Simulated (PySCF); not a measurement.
**RaO: basis, grid and Hamiltonian**

Aim: see how much the energy and properties of RaO depend on the numerical set-up.

Method: method and basis as typed in the scripts; program: PySCF 2.14.0.

3 further runs of the same task are left out: 3 that didn't finish.

**1. The starting structure**

RaO: 2 atoms, charge 0, spin multiplicity 1.

Bond lengths: Ra1–O2 2.297 Å.

**2. The base run**

Input file input.py:

```python
from pyscf import gto, scf

mol = gto.M(
    atom='Ra 0 0 0; O 0 0 2.297',
    basis='crenbl',
    ecp={'Ra': 'crenbl', 'O': 'crenbl'},
    charge=0,
    spin=0,
    verbose=4,
)
mf = scf.UHF(mol)
mf.kernel()
mf.nuc_grad_method().kernel()
mf.dip_moment()
print('orbital energies (hartree):', [e[max(0, n-3):n+3].round(4) for e, n in zip(mf.mo_energy, mol.nelec)])
```

Launch:

```console
> OMP_NUM_THREADS=1 python input.py
```

Its log is not repeated here.

It gives: E(SCF) = -39.375283 Eh, μ = 12.52 D, gradient on the second atom 0.0560 Eh/bohr.

The bond length is a typed value, not an optimised one.

**3. Jorge-dzp-dkh (core potential off, X2C on)**

Edit 1 changes basis set: crenbl → jorge-dzp-dkh; core potential: on → off; spin-free X2C: off → on. The core potential changes with it: totals don't compare.

input.py: that of step 2 with these lines changed.

```diff
@@ -4,4 +4,3 @@
     atom='Ra 0 0 0; O 0 0 2.297',
-    basis='crenbl',
-    ecp={'Ra': 'crenbl', 'O': 'crenbl'},
+    basis='jorge-dzp-dkh',
     charge=0,
@@ -11,2 +10,3 @@
 mf = scf.UHF(mol)
+mf = mf.sfx2c1e()
 mf.kernel()
```

Launch:

```console
> OMP_NUM_THREADS=1 python input.py
```

Standard output:

```text
PySCF version 2.14.0

[INPUT] verbose = 4
[INPUT] num. atoms = 2
[INPUT] num. electrons = 96
[INPUT] charge = 0
[INPUT] spin (= nelec alpha-beta = 2S) = 0
[INPUT] symmetry False subgroup None
[INPUT] Mole.unit = angstrom
[INPUT] Symbol           X                Y                Z      unit          X                Y                Z       unit  Magmom
[INPUT]  1 Ra     0.000000000000   0.000000000000   0.000000000000 AA    0.000000000000   0.000000000000   0.000000000000 Bohr   0.0
[INPUT]  2 O      0.000000000000   0.000000000000   2.297000000000 AA    0.000000000000   0.000000000000   4.340700908126 Bohr   0.0

nuclear repulsion = 162.18578863199
number of shells = 27
number of NR pGTOs = 172
number of NR cGTOs = 69
basis = jorge-dzp-dkh
ecp = {}

******** <class 'pyscf.x2c.sfx2c1e.sfX2C1eUHF'> ********
method = sfX2C1eUHF
initial guess = minao
damping factor = 0
level_shift factor = 0
DIIS = <class 'pyscf.scf.diis.CDIIS'>
diis_start_cycle = 1
diis_space = 8
diis_damp = 0
SCF conv_tol = 1e-09
SCF conv_tol_grad = None
SCF max_cycles = 50
direct_scf = True
direct_scf_tol = 1e-13
number electrons alpha = 48  beta = 48

******** <class 'pyscf.x2c.sfx2c1e.SpinFreeX2CHelper'> ********
approx = 1e
xuncontract = 1
Set gradient conv threshold to 3.16228e-05
init E= -25030.2741721243
[... the frontier-level lines of each cycle are left out ...]
cycle= 1 E= -25036.2953381746  delta_E= -6.02  |g|= 0.832  |ddm|=  3.6
cycle= 2 E= -25034.1134257306  delta_E= 2.18  |g|= 1.98  |ddm|= 3.36
cycle= 3 E= -25036.6246344242  delta_E= -2.51  |g|= 0.209  |ddm|= 3.16
cycle= 4 E= -25036.654359743  delta_E= -0.0297  |g|= 0.0287  |ddm|= 0.371
cycle= 5 E= -25036.6551662897  delta_E= -0.000807  |g|= 0.00654  |ddm|= 0.0813
cycle= 6 E= -25036.6552502276  delta_E= -8.39e-05  |g|= 0.0019  |ddm|= 0.0332
cycle= 7 E= -25036.6552723898  delta_E= -2.22e-05  |g|= 0.00121  |ddm|= 0.0189
cycle= 8 E= -25036.6552880659  delta_E= -1.57e-05  |g|= 0.00061  |ddm|= 0.0212
cycle= 9 E= -25036.6552936313  delta_E= -5.57e-06  |g|= 0.000185  |ddm|= 0.0194
cycle= 10 E= -25036.655293769  delta_E= -1.38e-07  |g|= 8.02e-05  |ddm|= 0.00258
cycle= 11 E= -25036.6552937953  delta_E= -2.63e-08  |g|= 6.39e-05  |ddm|= 0.000771
cycle= 12 E= -25036.6552938339  delta_E= -3.86e-08  |g|= 3.54e-05  |ddm|= 0.00104
cycle= 13 E= -25036.655293846  delta_E= -1.22e-08  |g|= 1.93e-05  |ddm|= 0.000642
cycle= 14 E= -25036.6552938487  delta_E= -2.63e-09  |g|= 9.71e-06  |ddm|= 0.000226
cycle= 15 E= -25036.6552938492  delta_E= -5.64e-10  |g|= 4.28e-06  |ddm|= 8.88e-05
Extra cycle  E= -25036.6552938493  delta_E= -6.55e-11  |g|= 3.33e-06  |ddm|= 2.18e-05
converged SCF energy = -25036.6552938493  <S^2> = 3.0733389e-09  2S+1 = 1

******** <class 'pyscf.grad.uhf.Gradients'> for <class 'pyscf.x2c.sfx2c1e.sfX2C1eUHF'> ********
unit = Eh/Bohr
--------------- sfX2C1eUHF gradients ---------------
         x                y                z
0 Ra     0.0000000000    -0.0000000000    -0.0569909900
1 O    -0.0000000000     0.0000000000     0.0569909900
----------------------------------------------
Dipole moment(X, Y, Z, Debye): -0.00000,  0.00000, -13.14417
orbital energies (hartree): [array([-0.1923, -0.1913, -0.1913,  0.0261,  0.1985,  0.1985]), array([-0.1923, -0.1913, -0.1913,  0.0261,  0.1985,  0.1985])]
```

It took 11 s on 1 thread of Intel Xeon Platinum 8488C, shared host; peak memory 0.17 GiB.

This run: E(SCF) = -25036.655294 Eh, 15 cycles, μ = 13.14 D, gradient on the second atom 0.0570 Eh/bohr.

**4. Cartesian functions on**

Edit 2 changes Cartesian functions: off → on.

input.py: that of step 2 with these lines changed.

```diff
@@ -8,2 +8,3 @@
     spin=0,
+    cart=True,
     verbose=4,
```

Launch:

```console
> OMP_NUM_THREADS=1 python input.py
```

Standard output:

```text
PySCF version 2.14.0

[INPUT] verbose = 4
[INPUT] num. atoms = 2
[INPUT] num. electrons = 16
[INPUT] charge = 0
[INPUT] spin (= nelec alpha-beta = 2S) = 0
[INPUT] symmetry False subgroup None
[INPUT] Mole.unit = angstrom
[INPUT] Cartesian GTO integrals (6d 10f)
[INPUT] Symbol           X                Y                Z      unit          X                Y                Z       unit  Magmom
[INPUT]  1 Ra     0.000000000000   0.000000000000   0.000000000000 AA    0.000000000000   0.000000000000   0.000000000000 Bohr   0.0
[INPUT]  2 O      0.000000000000   0.000000000000   2.297000000000 AA    0.000000000000   0.000000000000   4.340700908126 Bohr   0.0

nuclear repulsion = 13.8226524402264
number of shells = 22
number of NR pGTOs = 60
number of NR cGTOs = 60
basis = crenbl
ecp = {'Ra': 'crenbl', 'O': 'crenbl'}

******** <class 'pyscf.scf.uhf.UHF'> ********
method = UHF
initial guess = minao
damping factor = 0
level_shift factor = 0
DIIS = <class 'pyscf.scf.diis.CDIIS'>
diis_start_cycle = 1
diis_space = 8
diis_damp = 0
SCF conv_tol = 1e-09
SCF conv_tol_grad = None
SCF max_cycles = 50
direct_scf = True
direct_scf_tol = 1e-13
number electrons alpha = 8  beta = 8
Set gradient conv threshold to 3.16228e-05
init E= -28.9604061116279

WARN: 1 small eigenvectors of overlap matrix removed because of linear dependency between AOs.

[... the frontier-level lines of each cycle are left out ...]
cycle= 1 E= -38.9981326217253  delta_E=  -10  |g|= 0.926  |ddm|= 6.68e+04
cycle= 2 E= -31.5800446551448  delta_E= 7.42  |g|= 1.82  |ddm|= 3.33
cycle= 3 E= -39.0365934426551  delta_E= -7.46  |g|= 0.786  |ddm|= 3.05
cycle= 4 E= -39.1209570019894  delta_E= -0.0844  |g|= 0.669  |ddm|= 0.107
cycle= 5 E= -39.3764366109421  delta_E= -0.255  |g|= 0.0652  |ddm|= 0.608
cycle= 6 E= -39.3815450901536  delta_E= -0.00511  |g|= 0.0177  |ddm|= 0.18
cycle= 7 E= -39.3817856460969  delta_E= -0.000241  |g|= 0.0168  |ddm|= 0.0914
cycle= 8 E= -39.3819272091125  delta_E= -0.000142  |g|= 0.0055  |ddm|= 0.0254
cycle= 9 E= -39.3819595027005  delta_E= -3.23e-05  |g|= 0.00124  |ddm|= 0.0322
cycle= 10 E= -39.3819621506516  delta_E= -2.65e-06  |g|= 0.0007  |ddm|= 0.0103
cycle= 11 E= -39.3819629377285  delta_E= -7.87e-07  |g|= 0.000165  |ddm|= 0.00818
cycle= 12 E= -39.381962979614  delta_E= -4.19e-08  |g|= 5.28e-05  |ddm|= 0.00099
cycle= 13 E= -39.3819629968966  delta_E= -1.73e-08  |g|= 3.73e-05  |ddm|= 0.000746
cycle= 14 E= -39.3819630039878  delta_E= -7.09e-09  |g|= 3.38e-05  |ddm|= 0.00015
cycle= 15 E= -39.3819630117988  delta_E= -7.81e-09  |g|= 3.23e-05  |ddm|= 0.000185
cycle= 16 E= -39.3819630322473  delta_E= -2.04e-08  |g|= 2.9e-05  |ddm|= 0.000549
cycle= 17 E= -39.381963073564  delta_E= -4.13e-08  |g|= 2.19e-05  |ddm|= 0.00145
cycle= 18 E= -39.3819631021888  delta_E= -2.86e-08  |g|= 1.56e-05  |ddm|= 0.0017
cycle= 19 E= -39.3819631093429  delta_E= -7.15e-09  |g|= 1.17e-05  |ddm|= 0.000776
cycle= 20 E= -39.3819631150455  delta_E= -5.7e-09  |g|= 4.29e-06  |ddm|= 0.00129
cycle= 21 E= -39.3819631153112  delta_E= -2.66e-10  |g|= 7.22e-07  |ddm|= 0.000331
Extra cycle  E= -39.381963115312  delta_E= -8.53e-13  |g|= 5.4e-07  |ddm|= 1.85e-06
converged SCF energy = -39.381963115312  <S^2> = 1.9240609e-11  2S+1 = 1

******** <class 'pyscf.grad.uhf.Gradients'> for <class 'pyscf.scf.uhf.UHF'> ********
unit = Eh/Bohr
--------------- UHF gradients ---------------
         x                y                z
0 Ra    -0.0000000000     0.0000000000    -0.0545600740
1 O     0.0000000000    -0.0000000000     0.0545600740
----------------------------------------------
Dipole moment(X, Y, Z, Debye): -0.00000, -0.00000, -12.51006
orbital energies (hartree): [array([-0.2431, -0.2431, -0.2428, -0.0154,  0.0154,  0.0154]), array([-0.2431, -0.2431, -0.2428, -0.0154,  0.0154,  0.0154])]
```

It took 3.1 s on 1 thread of Intel Xeon Platinum 8488C, shared host.

Outcome: E(SCF) = -39.381963 Eh (-0.1818 eV from the base), μ = 12.51 D, gradient on the second atom 0.0546 Eh/bohr.

**5. Density fitting auto**

Edit 3 changes density fitting: none → auto.

input.py: that of step 2 with these lines changed.

```diff
@@ -11,2 +11,3 @@
 mf = scf.UHF(mol)
+mf = mf.density_fit()
 mf.kernel()
```

Launch:

```console
> OMP_NUM_THREADS=1 python input.py
```

Standard output:

```text
PySCF version 2.14.0

[INPUT] verbose = 4
[INPUT] num. atoms = 2
[INPUT] num. electrons = 16
[INPUT] charge = 0
[INPUT] spin (= nelec alpha-beta = 2S) = 0
[INPUT] symmetry False subgroup None
[INPUT] Mole.unit = angstrom
[INPUT] Symbol           X                Y                Z      unit          X                Y                Z       unit  Magmom
[INPUT]  1 Ra     0.000000000000   0.000000000000   0.000000000000 AA    0.000000000000   0.000000000000   0.000000000000 Bohr   0.0
[INPUT]  2 O      0.000000000000   0.000000000000   2.297000000000 AA    0.000000000000   0.000000000000   4.340700908126 Bohr   0.0

nuclear repulsion = 13.8226524402264
number of shells = 22
number of NR pGTOs = 56
number of NR cGTOs = 56
basis = crenbl
ecp = {'Ra': 'crenbl', 'O': 'crenbl'}

******** <class 'pyscf.df.df_jk.DFUHF'> ********
method = DFUHF
initial guess = minao
damping factor = 0
level_shift factor = 0
DIIS = <class 'pyscf.scf.diis.CDIIS'>
diis_start_cycle = 1
diis_space = 8
diis_damp = 0
SCF conv_tol = 1e-09
SCF conv_tol_grad = None
SCF max_cycles = 50
direct_scf = False
number electrons alpha = 8  beta = 8
Set gradient conv threshold to 3.16228e-05
******** <class 'pyscf.df.df.DF'> ********
auxbasis = None
ETB for Ra: l = 0, exps = 0.0456 * 2^n , n = 0..5
ETB for Ra: l = 1, exps = 0.03960606014235701 * 2^n , n = 0..5
ETB for Ra: l = 2, exps = 0.0344 * 2^n , n = 0..6
ETB for Ra: l = 3, exps = 0.046182247671589134 * 2^n , n = 0..5
ETB for Ra: l = 4, exps = 0.062 * 2^n , n = 0..5
ETB for O: l = 0, exps = 0.3956 * 2^n , n = 0..5
ETB for O: l = 1, exps = 0.4331206760245925 * 2^n , n = 0..5
ETB for O: l = 2, exps = 0.4742 * 2^n , n = 0..5

WARN: Even tempered Gaussians are generated as DF auxbasis for  Ra O

init E= -22.0646895666958
[... the frontier-level lines of each cycle are left out ...]
cycle= 1 E= -38.9936464993979  delta_E= -16.9  |g|= 0.932  |ddm|= 32.5
cycle= 2 E= -31.5612794792547  delta_E= 7.43  |g|= 1.82  |ddm|=    4
cycle= 3 E= -39.0206253358978  delta_E= -7.46  |g|= 0.802  |ddm|= 3.14
cycle= 4 E= -39.1028319025729  delta_E= -0.0822  |g|= 0.689  |ddm|= 0.269
cycle= 5 E= -39.3708901881798  delta_E= -0.268  |g|= 0.0783  |ddm|= 1.22
cycle= 6 E= -39.3775300568071  delta_E= -0.00664  |g|= 0.0157  |ddm|= 0.524
cycle= 7 E= -39.3776936234934  delta_E= -0.000164  |g|= 0.0179  |ddm|= 0.106
cycle= 8 E= -39.3778418232971  delta_E= -0.000148  |g|= 0.00579  |ddm|= 0.0199
cycle= 9 E= -39.3778702831632  delta_E= -2.85e-05  |g|= 0.000979  |ddm|= 0.0421
cycle= 10 E= -39.3778719717205  delta_E= -1.69e-06  |g|= 0.000537  |ddm|= 0.0206
cycle= 11 E= -39.3778724104018  delta_E= -4.39e-07  |g|= 0.000146  |ddm|= 0.012
cycle= 12 E= -39.3778724404744  delta_E= -3.01e-08  |g|= 5.62e-05  |ddm|= 0.00108
cycle= 13 E= -39.3778724569927  delta_E= -1.65e-08  |g|= 5.22e-05  |ddm|= 0.000662
cycle= 14 E= -39.3778724796374  delta_E= -2.26e-08  |g|= 4.91e-05  |ddm|= 0.000542
cycle= 15 E= -39.3778725203494  delta_E= -4.07e-08  |g|= 4.47e-05  |ddm|= 0.00118
cycle= 16 E= -39.3778725787265  delta_E= -5.84e-08  |g|= 3.78e-05  |ddm|= 0.00238
cycle= 17 E= -39.3778726474036  delta_E= -6.87e-08  |g|= 2.73e-05  |ddm|= 0.00446
cycle= 18 E= -39.3778726844638  delta_E= -3.71e-08  |g|= 1.75e-05  |ddm|= 0.00456
cycle= 19 E= -39.3778726941909  delta_E= -9.73e-09  |g|= 9.95e-06  |ddm|= 0.00278
cycle= 20 E= -39.3778726963098  delta_E= -2.12e-09  |g|= 3.55e-06  |ddm|= 0.00165
cycle= 21 E= -39.3778726964051  delta_E= -9.53e-11  |g|= 9.34e-07  |ddm|= 0.000386
Extra cycle  E= -39.3778726964079  delta_E= -2.77e-12  |g|= 7.64e-07  |ddm|= 1.72e-05
converged SCF energy = -39.3778726964079  <S^2> = 9.1464614e-12  2S+1 = 1

******** <class 'pyscf.df.grad.uhf.Gradients'> for <class 'pyscf.df.df_jk.DFUHF'> ********
unit = Eh/Bohr
--------------- DFUHF gradients ---------------
         x                y                z
0 Ra    -0.0000000000    -0.0000000000    -0.0555890866
1 O     0.0000000000    -0.0000000000     0.0555890866
----------------------------------------------
Dipole moment(X, Y, Z, Debye): -0.00000, -0.00000, -12.53282
orbital energies (hartree): [array([-0.2432, -0.2413, -0.2413, -0.0141,  0.0144,  0.0144]), array([-0.2432, -0.2413, -0.2413, -0.0141,  0.0144,  0.0144])]
```

It took 1.6 s on 1 thread of Intel Xeon Platinum 8488C, shared host.

Outcome: E(SCF) = -39.377873 Eh (-0.0705 eV from the base), μ = 12.53 D, gradient on the second atom 0.0556 Eh/bohr.

**6. Jorge-dzp (core potential off)**

Edit 4 changes basis set: crenbl → jorge-dzp; core potential: on → off. The core potential changes with it: totals don't compare.

input.py: that of step 2 with these lines changed.

```diff
@@ -4,4 +4,3 @@
     atom='Ra 0 0 0; O 0 0 2.297',
-    basis='crenbl',
-    ecp={'Ra': 'crenbl', 'O': 'crenbl'},
+    basis='jorge-dzp',
     charge=0,
```

Launch:

```console
> OMP_NUM_THREADS=1 python input.py
```

Standard output:

```text
PySCF version 2.14.0

[INPUT] verbose = 4
[INPUT] num. atoms = 2
[INPUT] num. electrons = 96
[INPUT] charge = 0
[INPUT] spin (= nelec alpha-beta = 2S) = 0
[INPUT] symmetry False subgroup None
[INPUT] Mole.unit = angstrom
[INPUT] Symbol           X                Y                Z      unit          X                Y                Z       unit  Magmom
[INPUT]  1 Ra     0.000000000000   0.000000000000   0.000000000000 AA    0.000000000000   0.000000000000   0.000000000000 Bohr   0.0
[INPUT]  2 O      0.000000000000   0.000000000000   2.297000000000 AA    0.000000000000   0.000000000000   4.340700908126 Bohr   0.0

nuclear repulsion = 162.18578863199
number of shells = 27
number of NR pGTOs = 173
number of NR cGTOs = 69
basis = jorge-dzp
ecp = {}

******** <class 'pyscf.scf.uhf.UHF'> ********
method = UHF
initial guess = minao
damping factor = 0
level_shift factor = 0
DIIS = <class 'pyscf.scf.diis.CDIIS'>
diis_start_cycle = 1
diis_space = 8
diis_damp = 0
SCF conv_tol = 1e-09
SCF conv_tol_grad = None
SCF max_cycles = 50
direct_scf = True
direct_scf_tol = 1e-13
number electrons alpha = 48  beta = 48
Set gradient conv threshold to 3.16228e-05
init E= -21732.1590140065
[... the frontier-level lines of each cycle are left out ...]
cycle= 1 E= -23157.1292641372  delta_E= -1.42e+03  |g|= 2.05  |ddm|= 6.57
cycle= 2 E= -23154.8250196594  delta_E=  2.3  |g|= 2.01  |ddm|= 3.86
cycle= 3 E= -23156.9822008093  delta_E= -2.16  |g|= 1.06  |ddm|= 3.53
cycle= 4 E= -23157.4871079302  delta_E= -0.505  |g|= 0.289  |ddm|= 0.712
cycle= 5 E= -23157.5390060184  delta_E= -0.0519  |g|= 0.0316  |ddm|= 0.409
cycle= 6 E= -23157.5399665379  delta_E= -0.000961  |g|= 0.00694  |ddm|= 0.0773
cycle= 7 E= -23157.5400589927  delta_E= -9.25e-05  |g|= 0.00445  |ddm|= 0.0275
cycle= 8 E= -23157.5400908823  delta_E= -3.19e-05  |g|= 0.00216  |ddm|= 0.0125
cycle= 9 E= -23157.5401012456  delta_E= -1.04e-05  |g|= 0.000791  |ddm|= 0.00893
cycle= 10 E= -23157.5401026244  delta_E= -1.38e-06  |g|= 0.000188  |ddm|= 0.00396
cycle= 11 E= -23157.5401027689  delta_E= -1.45e-07  |g|= 5.84e-05  |ddm|= 0.0015
cycle= 12 E= -23157.5401028018  delta_E= -3.28e-08  |g|= 2.37e-05  |ddm|= 0.000978
cycle= 13 E= -23157.5401028042  delta_E= -2.39e-09  |g|= 1.81e-05  |ddm|= 0.000212
cycle= 14 E= -23157.5401028064  delta_E= -2.28e-09  |g|= 1.23e-05  |ddm|= 0.000115
cycle= 15 E= -23157.5401028081  delta_E= -1.63e-09  |g|= 5.5e-06  |ddm|= 0.000168
cycle= 16 E= -23157.5401028083  delta_E= -2.55e-10  |g|= 4.09e-06  |ddm|= 4.53e-05
Extra cycle  E= -23157.5401028084  delta_E= -3.27e-11  |g|= 3.58e-06  |ddm|= 1.33e-05
converged SCF energy = -23157.5401028084  <S^2> = 7.2413542e-09  2S+1 = 1

******** <class 'pyscf.grad.uhf.Gradients'> for <class 'pyscf.scf.uhf.UHF'> ********
unit = Eh/Bohr
--------------- UHF gradients ---------------
         x                y                z
0 Ra     0.0000000000     0.0000000000    -0.0658444912
1 O    -0.0000000000    -0.0000000000     0.0658444912
----------------------------------------------
Dipole moment(X, Y, Z, Debye):  0.00000,  0.00000, -12.31418
orbital energies (hartree): [array([-0.2149, -0.2149, -0.2058,  0.0369,  0.1749,  0.1749]), array([-0.2149, -0.2149, -0.2058,  0.0369,  0.1749,  0.1749])]
```

Wall time 14 s (1 thread of Intel Xeon Platinum 8488C, shared host).

Result: E(SCF) = -23157.540103 Eh, μ = 12.31 D, gradient on the second atom 0.0658 Eh/bohr.

No relativity is included for the heavy element.

**7. Core potential off**

Edit 5 changes core potential: on → off. The core potential changes with it: totals don't compare.

input.py: that of step 2 with these lines changed.

```diff
@@ -5,3 +5,2 @@
     basis='crenbl',
-    ecp={'Ra': 'crenbl', 'O': 'crenbl'},
     charge=0,
```

Launch:

```console
> OMP_NUM_THREADS=1 python input.py
```

Standard output:

```text
PySCF version 2.14.0

[INPUT] verbose = 4
[INPUT] num. atoms = 2
[INPUT] num. electrons = 96
[INPUT] charge = 0
[INPUT] spin (= nelec alpha-beta = 2S) = 0
[INPUT] symmetry False subgroup None
[INPUT] Mole.unit = angstrom
[INPUT] Symbol           X                Y                Z      unit          X                Y                Z       unit  Magmom
[INPUT]  1 Ra     0.000000000000   0.000000000000   0.000000000000 AA    0.000000000000   0.000000000000   0.000000000000 Bohr   0.0
[INPUT]  2 O      0.000000000000   0.000000000000   2.297000000000 AA    0.000000000000   0.000000000000   4.340700908126 Bohr   0.0

nuclear repulsion = 162.18578863199
number of shells = 22
number of NR pGTOs = 56
number of NR cGTOs = 56
basis = crenbl
ecp = {}

WARN: ECP not specified. The basis set crenbl include an ECP. Recommended ECP: CRENBL.

******** <class 'pyscf.scf.uhf.UHF'> ********
method = UHF
initial guess = minao
damping factor = 0
level_shift factor = 0
DIIS = <class 'pyscf.scf.diis.CDIIS'>
diis_start_cycle = 1
diis_space = 8
diis_damp = 0
SCF conv_tol = 1e-09
SCF conv_tol_grad = None
SCF max_cycles = 50
direct_scf = True
direct_scf_tol = 1e-13
number electrons alpha = 48  beta = 48
Set gradient conv threshold to 3.16228e-05
init E= -2015.83665997948

[... the frontier-level lines of each cycle are left out ...]

cycle= 1 E= -2741.54362146448  delta_E= -726  |g|= 6.46  |ddm|= 2.35e+03
cycle= 2 E= -2796.40414153321  delta_E= -54.9  |g|= 4.65  |ddm|= 62.9
cycle= 3 E= -2801.44178630159  delta_E= -5.04  |g|=  1.7  |ddm|= 44.8
cycle= 4 E= -2802.40791842234  delta_E= -0.966  |g|= 0.251  |ddm|= 24.9
cycle= 5 E= -2802.43513824967  delta_E= -0.0272  |g|= 0.0615  |ddm|=  2.3
cycle= 6 E= -2802.43745220052  delta_E= -0.00231  |g|= 0.0028  |ddm|= 1.05
cycle= 7 E= -2802.43745664693  delta_E= -4.45e-06  |g|= 0.000387  |ddm|= 0.0588
cycle= 8 E= -2802.43745670455  delta_E= -5.76e-08  |g|= 2.06e-05  |ddm|= 0.00804
cycle= 9 E= -2802.43745670518  delta_E= -6.35e-10  |g|= 1.66e-06  |ddm|= 0.000104
Extra cycle  E= -2802.43745670509  delta_E= 9.32e-11  |g|= 4.94e-07  |ddm|= 1.37e-05
converged SCF energy = -2802.43745670509  <S^2> = -1.1652901e-12  2S+1 = 1

******** <class 'pyscf.grad.uhf.Gradients'> for <class 'pyscf.scf.uhf.UHF'> ********
unit = Eh/Bohr
--------------- UHF gradients ---------------
         x                y                z
0 Ra     0.0000000000    -0.0000000000   -10.6146248062
1 O    -0.0000000000     0.0000000000    10.6146248061
----------------------------------------------
Dipole moment(X, Y, Z, Debye): -0.00000,  0.00000, -67.54095
orbital energies (hartree): [array([-0.1689, -0.1689, -0.0857,  0.9133,  2.441 ,  4.3197]), array([-0.1689, -0.1689, -0.0857,  0.9133,  2.441 ,  4.3197])]
```

Run time: 1.5 s. Hardware: 1 thread of Intel Xeon Platinum 8488C, shared host.

The core potential (off) was meant as a poor choice, so the numbers below may not describe RaO as the base run means it. This run: E(SCF) = -2802.437457 Eh, 9 cycles, μ = 67.54 D, gradient on the second atom 10.6146 Eh/bohr.

No relativity is included for the heavy element.

**8. Comparison**

| run | E(SCF) (hartree) | from base (eV) | cycles | gap (eV) | SCF dipole (D) | functions |
| --- | --- | --- | --- | --- | --- | --- |
| base | -39.375283 | 0 | 21 | 6.19 | 12.52 | 56 |
| jorge-dzp-dkh (core potential off, X2C on) | -25036.655294 | not comparable | 15 | 5.92 | 13.14 | 69 |
| Cartesian functions on | -39.381963 | -0.1818 | 21 | 6.19 | 12.51 | 60 |
| density fitting auto | -39.377873 | -0.0705 | 21 | 6.18 | 12.53 | 56 |
| jorge-dzp (core potential off) | -23157.540103 | not comparable | 16 | 6.60 | 12.31 | 69 |
| core potential off (poor choice) | -2802.437457 | not comparable | 9 | 27.18 | 67.54 | 56 |

Wall time on 1 thread of Intel Xeon Platinum 8488C, shared host, start-up included: base 3.1 s; jorge-dzp-dkh (core potential off, X2C on) 11 s; Cartesian functions on 3.1 s; density fitting auto 1.6 s; jorge-dzp (core potential off) 14 s; core potential off (poor choice) 1.5 s.

**Reading.** The largest comparable shift of the SCF energy, -0.182 eV, comes with the run “Cartesian functions on”. The dearest run is “jorge-dzp (core potential off)”, at 14 s against 3.1 s. Rows marked «poor choice» come from settings spoiled on purpose.
